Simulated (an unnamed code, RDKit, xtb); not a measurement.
# C3H7FO3S: which of the isomers drawn lies lowest?, part 2 of 2

A sample of isomers of C3H7FO3S is drawn. Aim: find which of them has the lowest free energy at 298.15 K, then its properties. The sample is small against all isomers, and the most stable one of this formula need not be in it.

xtb, the unnamed code and PySCF; isolated molecules. The steps go on from the part before.

## 10. c349a at MP2/def2-TZVPP

Contents of input.yaml:

```yaml
crystal:
  periodic: [false, false, false]
  atoms:
    - symbol: C
      position_ang: [-1.871846, -0.122778, -0.175650]
    - symbol: C
      position_ang: [-0.616502, -0.420454, -0.970287]
    - symbol: C
      position_ang: [0.665222, -0.262880, -0.165878]
    - symbol: F
      position_ang: [-0.684053, -1.753192, -1.426063]
    - symbol: O
      position_ang: [1.991138, -0.079080, -2.452934]
    - symbol: O
      position_ang: [3.325999, -0.430320, -0.312161]
    - symbol: O
      position_ang: [2.017542, -2.292607, -1.238147]
    - symbol: S
      position_ang: [2.151071, -0.671844, -1.128158]
    - symbol: H
      position_ang: [-1.881895, 0.929199, 0.148421]
    - symbol: H
      position_ang: [-2.759108, -0.300513, -0.800768]
    - symbol: H
      position_ang: [-1.934734, -0.766976, 0.714860]
    - symbol: H
      position_ang: [-0.553423, 0.208149, -1.872871]
    - symbol: H
      position_ang: [0.685573, -0.900357, 0.730220]
    - symbol: H
      position_ang: [0.808592, 0.785155, 0.137259]
    - symbol: H
      position_ang: [1.179765, -2.488898, -1.701111]
basis:
  gaussian: {orbitals: def2-TZVPP}
correlation: {method: mp2, frozen_orbitals: {H: 0, C: 1, O: 1, F: 1, S: 5}}
```

Command:

```
$ dft run input.yaml --threads 4 --pin off --max-ram 7830MiB --events-out events.jsonl --progress --plain --runs-dir runs
```

Log:

```text
Warning: RAYON_NUM_THREADS=4 ignored (pool sized by the plan → 4); use --threads N
Functional definition: HF
  name "HF"
  exchange = exact_x
  correlation = 0
2185 factors; integrals over basis functions are off by at most 9.7e-4 eV
mean field evaluation 1: about -22832.7366 eV, gradient 6.6e1 eV
mean field evaluation 2: about -22833.2692 eV, gradient 6.7e1 eV
mean field evaluation 4: about -22841.4123 eV, gradient 6.5e0 eV
mean field evaluation 8: about -22841.5553 eV, gradient 5.1e-1 eV
mean field -22841.55610527 eV, -839.4117043059 hartree, gradient 9.3e-6 eV, S^2 0.000000; 0 other end points of the search recorded, 0 dependent functions left out
12 core orbitals not correlated: weight in the atoms' cores, before any rotation towards them, 1.000 or more for the frozen orbitals, at most 0.000 for the correlated occupied ones
reference -22841.55610527 eV, -839.4117043059 hartree; 25, 25 occupied and 320, 320 virtual orbitals, 2185 factors
second order -45.51683263 eV of doubles, -0.00000000 eV of singles
Total energy: -22887.07293790 eV, -841.0844170526 hartree
```

Run time: 12 s. Hardware: 4 threads of Arm Neoverse V1, shared host; peak memory 1.4 GiB.

## 11. c927a at CCSD(T)/def2-SVP

Contents of input.yaml:

```yaml
crystal:
  periodic: [false, false, false]
  atoms:
    - symbol: C
      position_ang: [-1.264907, 0.126041, 1.123895]
    - symbol: C
      position_ang: [-1.070053, -0.534488, -0.228842]
    - symbol: C
      position_ang: [-0.810116, -2.027427, -0.191601]
    - symbol: F
      position_ang: [-2.163165, -0.278019, -1.023347]
    - symbol: O
      position_ang: [1.605166, -0.114114, -0.431609]
    - symbol: O
      position_ang: [0.034009, 1.745995, -1.200274]
    - symbol: O
      position_ang: [0.311705, -0.335088, -2.562348]
    - symbol: S
      position_ang: [0.362168, 0.337941, -1.062364]
    - symbol: H
      position_ang: [-1.470494, 1.197071, 0.991486]
    - symbol: H
      position_ang: [-0.369486, 0.003742, 1.749921]
    - symbol: H
      position_ang: [-2.122573, -0.345210, 1.627594]
    - symbol: H
      position_ang: [0.105674, -2.250460, 0.372166]
    - symbol: H
      position_ang: [-0.717328, -2.421747, -1.213029]
    - symbol: H
      position_ang: [-1.663519, -2.522517, 0.296634]
    - symbol: H
      position_ang: [1.124191, -0.862080, -2.657279]
basis:
  gaussian: {orbitals: def2-SVP}
correlation: {method: ccsd_t, frozen_orbitals: {H: 0, C: 1, O: 1, F: 1, S: 5}}
```

Command:

```
$ dft run input.yaml --threads 4 --pin off --max-ram 7830MiB --events-out events.jsonl --progress --plain --runs-dir runs
```

Log, shortened:

```text
Warning: RAYON_NUM_THREADS=4 ignored (pool sized by the plan → 4); use --threads N
[... 2 set-up lines as earlier in the session ...]
[...]
1473 factors; integrals over basis functions are off by at most 1.5e-3 eV
[...]
mean field -22821.20776424 eV, -838.6639165656 hartree, gradient 1.4e-6 eV, S^2 0.000000; 0 other end points of the search recorded, 0 dependent functions left out
12 core orbitals not correlated: weight in the atoms' cores, before any rotation towards them, 1.000 or more for the frozen orbitals, at most 0.000 for the correlated occupied ones
reference -22821.20776424 eV, -838.6639165656 hartree; 25, 25 occupied and 114, 114 virtual orbitals, 1473 factors
second order -35.87746311 eV of doubles, -0.00000000 eV of singles
cycle   1  -35.84493647 eV  change    3.3e-2 eV  update   1.6e-1
[...]
cycle   9  -37.04141698 eV  change   -4.0e-5 eV  update   3.3e-5
perturbative correction -1.12104219 eV, -0.0411975407 hartree
Total energy: -22859.37022341 eV, -840.0663610728 hartree
```

Wall time 59 s (4 threads of Arm Neoverse V1, shared host); peak memory 1.5 GiB.

## 12. Free energies and the winner

Energies in kcal/mol from c349a; G adds the thermal terms to the CCSD(T)/def2-SVP + MP2/def2-TZVPP - MP2/def2-SVP energy. The columns left of the relaxed level are at the tight-binding geometries.

```tsv
label	SMILES	spin	GFN2-xTB	HF/STO-3G	r2SCAN-D4/def2-SVP	B3LYP/def2-SVP	HF/def2-SVP	MP2/def2-SVP	CCSD(T)/def2-SVP + MP2/def2-TZVPP - MP2/def2-SVP	G	share at equilibrium	T1
c349a	C[C@H](F)CS(=O)(=O)O	singlet	0.0	0.0	0.0	0.0	0.0	0.0	0.0	0.0	91.6 %	0.015
c927a	CC(C)(F)S(=O)(=O)O	singlet	-1.2	-4.2	0.4	2.4	5.1	1.2	2.5	1.4	8.4 %	0.015
c431d	CCS(=O)(=O)OCF	singlet	-1.5	-10.4	4.5	3.7	4.4	5.4	7.7	7.7	< 0.1 %	0.015
```

Lowest found: c349a, `C[C@H](F)CS(=O)(=O)O`, a singlet. Bond lengths: C1–C2 1.515 Å, C2–C3 1.521 Å, C2–F4 1.410 Å, C3–S8 1.817 Å, O5–S8 1.460 Å, O6–S8 1.451 Å, O7–S8 1.630 Å, C1–H9 1.101 Å, C1–H10 1.100 Å, C1–H11 1.101 Å, C2–H12 1.102 Å, C3–H13 1.100 Å, C3–H14 1.100 Å, O7–H15 0.977 Å. Some angles: C1–C2–C3 113.6°, C1–C2–F4 108.4°, C3–C2–F4 108.0°, C2–C3–S8 112.7°, C3–S8–O5 107.4°, C3–S8–O6 109.1°, C3–S8–O7 101.1°, O5–S8–O6 122.1°, O5–S8–O7 109.5°, O6–S8–O7 105.7°.

```xyz
15

C    -1.8718   -0.1228   -0.1757
C    -0.6165   -0.4205   -0.9703
C     0.6652   -0.2629   -0.1659
F    -0.6841   -1.7532   -1.4261
O     1.9911   -0.0791   -2.4529
O     3.3260   -0.4303   -0.3122
O     2.0175   -2.2926   -1.2381
S     2.1511   -0.6718   -1.1282
H    -1.8819    0.9292    0.1484
H    -2.7591   -0.3005   -0.8008
H    -1.9347   -0.7670    0.7149
H    -0.5534    0.2081   -1.8729
H     0.6856   -0.9004    0.7302
H     0.8086    0.7852    0.1373
H     1.1798   -2.4889   -1.7011
```

## 13. Summary of results

The summary covers parts 1 to 2.

| quantity | value |
| --- | --- |
| lowest structure found | C[C@H](F)CS(=O)(=O)O, singlet |
| next finalist | CC(C)(F)S(=O)(=O)O, singlet, 1.4 kcal/mol higher in G |
| share at equilibrium, among the finalists | 91.6 % |
| funnel | 26 starts, 26 minima at GFN2-xTB, 12 screening runs, 6 relaxed, 3 ranked |

What this shows: The lowest structure found is `C[C@H](F)CS(=O)(=O)O`. Its margin of 1.4 kcal/mol is inside the likely error of CCSD(T)/def2-SVP + MP2/def2-TZVPP - MP2/def2-SVP with harmonic terms (about 1.5 kcal/mol), so the order of the first two is not settled. r2SCAN-D4/def2-SVP, B3LYP/def2-SVP, HF/def2-SVP and MP2/def2-SVP already put its bonding pattern lowest among the structures in one piece; GFN2-xTB and HF/STO-3G favour the singlet CCS(=O)(=O)OCF. 6 minima inside the window were never screened. The search is not exhaustive (a finite list of starts, one conformer a finalist), so a lower isomer can't be ruled out. Only 8 drawn patterns were tried, so whole families of isomers are missing, and the result ranks this sample alone. The lowest isomer need not be the one that is made and kept in a bottle, which depends on barriers.
